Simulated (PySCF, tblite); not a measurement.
# C₃H₈BrN₂Si radical: geometry, infrared bands and EPR parameters

Aim: predict the infrared bands and EPR parameters of C₃H₈BrN₂Si radical (`[CH2]/C(=C\Br)[SiH](N)N`).

Programs: tblite 0.8.0 and PySCF 2.14.0, with density-fitted response routines of our own. Each step states its level of theory. These are calculated values for one molecule in the gas phase, unless marked as measured. Atoms are numbered from 0 throughout.

**1. Starting geometry**

15 atoms, charge 0, multiplicity 2; geometry from: force field or distance geometry start.

Bonds of the start (Å): C0–C1 1.48, C1–C2 1.36, C2–Br3 1.89, C1–Si4 1.85, Si4–N5 1.79, Si4–N6 1.76, C0–H7 1.11, C0–H8 1.11, C2–H9 1.10, Si4–H10 1.48, N5–H11 1.05, N5–H12 1.04, N6–H13 1.03, N6–H14 1.04.

**2. Optimising the geometry with GFN2-xTB**

Job settings and geometry (Å):

```
{"job": {"kind": "relax", "xc": "GFN2-xTB", "basis": "xTB"}, "charge": 0, "multiplicity": 2}
C      1.734700     0.706800    -1.181800
C      0.893000     0.099100    -0.129000
C      1.459400    -0.535400     0.930800
Br     3.345200    -0.637200     1.062800
Si    -0.949700     0.213400    -0.270000
N     -1.551500    -1.345100    -0.904600
N     -1.730900     0.657900     1.242000
H      2.821800     0.543700    -1.048400
H      1.476800     1.764900    -1.393500
H      0.787100    -0.971100     1.689800
H     -1.225200     1.225600    -1.310200
H     -2.063800    -1.919700    -0.196900
H     -0.816000    -1.875300    -1.406600
H     -2.756600     0.521100     1.242200
H     -1.428900     1.559300     1.651400
```

Command:

```bash
$ OMP_NUM_THREADS=1 python probes_run.py task.json out
```

The driver reads the jobs from task.json and runs them one after another.

**Question.** This job is followed by: GFN2-xTB harmonic vibrations, gas phase; UKS B3LYP, def2-TZVP-core on Br, pcH-1 on C H N Si, non-relativistic, mean-field spin-orbit, GIAO. Predict these results of the whole session: strongest single infrared mode (GFN2-xTB); zero-point energy (GFN2-xTB); g(iso) (B3LYP); ⟨S²⟩; largest a(iso) (averaged by class); surface potential, least and greatest.

The runs gave:

| quantity | value |
| --- | --- |
| strongest single infrared mode (GFN2-xTB) | 2223 cm⁻¹, 344 km/mol |
| zero-point energy (GFN2-xTB) | 66.4 kcal/mol |
| g(iso) (B3LYP) | 2.00990 |
| ⟨S²⟩ | 0.776 (exact 0.75) |
| largest a(iso) (averaged by class) | 13C on C2, 74.6 MHz |
| surface potential, least and greatest | -1.10 V and 1.61 V |

What this shows: Over 80 steps the energy fell by 1.027 eV; of the close pairs, C0–C1 changed most, 1.479 to 1.367 Å. No mode is imaginary among the 39: a minimum at this level. The strongest single mode, at 2223 cm⁻¹, moves mainly H10. GFN2-xTB is a fitted tight-binding method: band positions and strengths are rough. Its intensities can rank the bands wrongly. The largest spin populations lie on C2 (0.66 e), C0 (0.64 e). The isotropic g lies 7.6 ppt above the free-electron value. The hyperfine terms hold no scalar relativity, which the heavier nuclei need.

Wall time with 15 atoms in the input: PySCF, 4.8 min, on one thread of Arm Neoverse V1. Time covers all that its run computed. The hosts were shared with other jobs, which can slow a run.
